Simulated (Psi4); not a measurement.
# U-revPBE/aug-cc-pVDZ run of CuCO (SMILES [O+]#[C-]->[Cu])

What is the vertical doublet–quartet gap of CuCO at U-revPBE/aug-cc-pVDZ? The job is set up through a Python script.

The calculation is run with Psi4 1.11.

2 further runs of the same task are left out: 1 that didn't finish, 1 set aside as unsound or not needed.

### 1 The molecule

CuCO: 3 atoms, total charge 0, spin state doublet. As SMILES, `[O+]#[C-]->[Cu]`. The shape comes from GFN2-xTB, which is rough for such elements, and wasn't checked as a minimum.

Bond lengths: Cu1–C2 1.813 Å, C2–O3 1.199 Å. Angles: Cu1–C2–O3 180.0°.

### 2 A single-point energy at U-revPBE/aug-cc-pVDZ

The input, run.py:

```python
import psi4

psi4.set_memory(1600000000)
psi4.set_num_threads(1)
psi4.set_output_file('ccuo.out', False)

m = psi4.geometry("""
0 2
Cu    -0.015250     0.020630    -1.608240
C      0.002160    -0.002740     0.204610
O      0.013100    -0.017890     1.403630
units angstrom
symmetry c1
""")

psi4.set_options({
    'basis': 'aug-cc-pVDZ',
    'reference': 'uks',
    'puream': True,
    'e_convergence': 1e-09,
    'd_convergence': 1e-08,
    'scf_type': 'pk',
    'dft_radial_points': 99,
    'dft_spherical_points': 590,
    'maxiter': 200,
})

e_tot = psi4.energy("revpbe")
print('E =', round(e_tot, 9))
```

Run with:

```bash
python run.py
```

ccuo.out:

```text
[...]
  Running in c1 symmetry.
[...]
  Nuclear repulsion =  112.723078028422734
[...]
  Multiplicity = 2
[...]
  Nalpha       = 22
  Nbeta        = 21
[...]
    Number of basis functions: 105
[...]
   @UKS iter   1: -1750.09257608791518    1.26760e+00   4.16121e-02 ADIIS/DIIS
[...]
   @UKS iter  19: -1753.74674678166775    1.13687e-12   7.95773e-09 DIIS
[...]
   @S^2 Observed:                7.528855923E-01
[...]
    Orbital Energies [Eh]
    ---------------------
    Alpha Occupied:
       1A   -321.576021     2A    -38.335648     3A    -33.622271
       4A    -33.615609     5A    -33.615609     6A    -18.908628
       7A    -10.065867     8A     -4.164988     9A     -2.705099
      10A     -2.692581    11A     -2.692581    12A     -1.062314
      13A     -0.553297    14A     -0.443216    15A     -0.430912
      16A     -0.430912    17A     -0.276617    18A     -0.276617
      19A     -0.259159    20A     -0.259159    21A     -0.255377
      22A     -0.141213
    Alpha Virtual:
      23A     -0.131787    24A     -0.131787    25A     -0.017663
[...]
  @UKS Final Energy: -1753.74674678166775
   => Energetics <=
    Nuclear Repulsion Energy =            112.7230780284227336
    One-Electron Energy =               -2663.2757307793335713
    Two-Electron Energy =                 877.6586082163844367
    DFT Exchange-Correlation Energy =     -80.8527022471412096
    Empirical Dispersion Energy =           0.0000000000000000
    VV10 Nonlocal Energy =                  0.0000000000000000
    Total Energy =                      -1753.7467467816677527
[...]
 Multipole Moments:
 ------------------------------------------------------------------------------------
     Multipole            Electronic (a.u.)      Nuclear  (a.u.)        Total (a.u.)
 ------------------------------------------------------------------------------------
 L = 1.  Multiply by 2.5417464519 to convert [e a0] to [Debye]
 Dipole X            :          0.0405429           -0.0517162           -0.0111732
 Dipole Y            :         -2.9612599            3.5931074            0.6318475
 Dipole Z            :         -0.0000000            0.0000000           -0.0000000
 Magnitude           :                                                    0.6319462
[...]
```

On the terminal:

```text
E = -1753.746746782
```

Wall time 53 s (1 thread of Intel Xeon 6975P-C (Granite Rapids), shared host); peak memory 1.6 GiB.

### 3 The quartet: energy and gradient at U-revPBE/aug-cc-pVDZ

The input, ccuo.xyz:

```xyz
3
CCuO
Cu    -0.015250     0.020630    -1.608240
C      0.002160    -0.002740     0.204610
O      0.013100    -0.017890     1.403630
```

The input, calc.py:

```python
import psi4

psi4.set_memory('1600 MB')
psi4.set_num_threads(1)
psi4.core.set_output_file('ccuo.out', False)

with open('ccuo.xyz') as f:
    atoms = ''.join(f.readlines()[2:])
molecule = psi4.geometry('0 4\n' + atoms + 'symmetry c1\nno_reorient\nno_com')

options = {'reference': 'uks', 'puream': True, 'e_convergence': 1e-09, 'd_convergence': 1e-08, 'scf_type': 'pk', 'dft_radial_points': 99, 'dft_spherical_points': 590, 'maxiter': 200}
psi4.set_options(options)

energy_value, wavefunction = psi4.gradient('revpbe/aug-cc-pVDZ', molecule=molecule, return_wfn=True)
psi4.oeprop(wavefunction, 'QUADRUPOLE', 'DIPOLE', 'LOWDIN_CHARGES')
print('gradient / Eh bohr^-1')
print(energy_value.np.round(6))
print(f'energy = {wavefunction.energy():.10f} Eh')
```

Run with:

```bash
python calc.py
```

ccuo.out, cut to the lines that bear on the results:

```text
[...]
  Running in c1 symmetry.
[...]
  Nuclear repulsion =  112.723078028422719
[...]
  Multiplicity = 4
[...]
  Nalpha       = 23
  Nbeta        = 20
[...]
    Number of basis functions: 105
[...]
   @UKS iter   1: -1749.53964919298392    1.82052e+00   4.23251e-02 DIIS/ADIIS
[...]
   @UKS iter  18: -1753.61018099167404   -2.91038e-11   9.76517e-09 DIIS
[...]
   @S^2 Observed:                3.753823011E+00
[...]
  @UKS Final Energy: -1753.61018099167404
   => Energetics <=
    Nuclear Repulsion Energy =            112.7230780284227194
    One-Electron Energy =               -2660.6727762384507514
    Two-Electron Energy =                 875.1670458398174333
    DFT Exchange-Correlation Energy =     -80.8275286214633724
    Empirical Dispersion Energy =           0.0000000000000000
    VV10 Nonlocal Energy =                  0.0000000000000000
    Total Energy =                      -1753.6101809916740422
[...]
  -Total Gradient:
     Atom            X                  Y                   Z
    ------   -----------------  -----------------  -----------------
       1        0.000252436554    -0.000342172866     0.026931268369
       2       -0.000336554001     0.000464078661    -0.037178413238
       3        0.000084123580    -0.000121908396     0.010247110160
[...]
 Multipole Moments:
 ------------------------------------------------------------------------------------
     Multipole            Electronic (a.u.)      Nuclear  (a.u.)        Total (a.u.)
 ------------------------------------------------------------------------------------
 L = 1.  Multiply by 2.5417464519 to convert [e a0] to [Debye]
 Dipole X            :          0.6104190           -0.6131972           -0.0027782
 Dipole Y            :         -0.8252663            0.8290417            0.0037754
 Dipole Z            :         64.3123233          -64.5951097           -0.2827864
 Magnitude           :                                                    0.2828253
 L = 2.  Multiply by 1.3450342976 to convert [e a0^2] to [Debye ang]
 Quadrupole XX       :        -19.4978763            0.0290870          -19.4687893
 Quadrupole XY       :          1.1800845           -0.0394031            1.1406814
[...]
```

On the terminal:

```text
gradient / Eh bohr^-1
[[ 2.5200e-04 -3.4200e-04  2.6931e-02]
 [-3.3700e-04  4.6400e-04 -3.7178e-02]
 [ 8.4000e-05 -1.2200e-04  1.0247e-02]]
energy = -1753.6101809917 Eh
```

It took 3.4 min on 1 thread of Intel Xeon 6975P-C (Granite Rapids), shared host; peak memory 1.6 GiB.

### 4 Outcome

At U-revPBE/aug-cc-pVDZ:

| quantity | value |
| --- | --- |
| doublet: total energy | -1753.74675 Eh |
| doublet: dipole moment | 1.61 D |
| doublet: HOMO energy (highest over α and β) | -3.84 eV |
| doublet: LUMO energy (lowest over α and β) | -3.59 eV |
| doublet: ⟨S²⟩ | 0.753 |
| quartet: total energy | -1753.61018 Eh |
| quartet: dipole moment | 0.72 D |
| quartet: HOMO energy (highest over α and β) | -3.87 eV |
| quartet: ⟨S²⟩ | 3.754 |
| quartet: largest force on an atom | 1.912 eV/Å |
| vertical energy of the quartet above the doublet | 3.716 eV |

**Reading.** At this shape the quartet lies 3.72 eV (86 kcal/mol) above the doublet.
